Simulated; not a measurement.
# C₂H₄AlNS, SMILES [NH2][Al]1[CH]=[C]1S: energies of removing a hydrogen

Computed with an electronic-structure code through its Python package.

The cells in order, each with its output:

**Cell 1**
```python
import dft as az


def single_point(molecule, charge=0, unpaired=0):
    calc = molecule.calculation().basis(gaussian="cc-pVDZ").functional("CAM-B3LYP")
    if charge:
        calc = calc.charge(charge)
    if unpaired:
        calc = calc.spin("collinear", total=unpaired)
    return calc.run(threads=1).report["free_energy_ev"]
```

**Cell 2**
```python
def without(molecule, index):
    rest = az.Crystal.molecule()
    for i, site in enumerate(molecule.cartesian_sites):
        if i != index:
            rest = rest.atom(site.symbol, site.position_ang)
    return rest
```

**Cell 3**
```python
geometry_ang = [
    ("N", [0.9657, 0.4941, -2.1992]),
    ("Al", [0.501, -0.1522, -0.4782]),
    ("C", [0.239, -1.4189, 0.782]),
    ("C", [-0.102, -0.1052, 1.2025]),
    ("S", [-0.92, 0.8854, 2.4632]),
    ("H", [1.1227, 1.5714, -2.0896]),
    ("H", [0.0673, 0.4772, -2.771]),
    ("H", [0.4282, -2.4523, 1.0372]),
    ("H", [-2.2134, 0.6544, 2.036]),
]
geometry = az.Crystal.molecule()
for symbol, xyz in geometry_ang:
    geometry = geometry.atom(symbol, xyz)

whole = single_point(geometry, 0)
hydrogen = single_point(az.Crystal.molecule().atom("H", (0, 0, 0)), 0, 1)
print(f"E(molecule) = {whole:.5f} eV, E(H) = {hydrogen:.5f} eV")
for index in [6, 7, 8]:
    radical = single_point(without(geometry, index), 0, 1)
    print(f"H{index}: homolysis {23.060548 * (radical + hydrogen - whole):.1f} kcal/mol")
```
Output:
```text
E(molecule) = -21057.13058 eV, E(H) = -13.54839 eV
H6: homolysis 110.1 kcal/mol
H7: homolysis 91.5 kcal/mol
H8: homolysis 69.4 kcal/mol
```

What to keep in mind:
- Total energies depend on the basis set; only differences at equal settings carry meaning.
- The geometry is a force-field or estimated start, not a minimum of this method, and the basis set is short of its limit. All parts are taken at fixed geometry, without zero-point energy.
- Timing: 38 s on 1 thread of Arm Neoverse V1, on a shared host, peak memory 0.35 GiB.
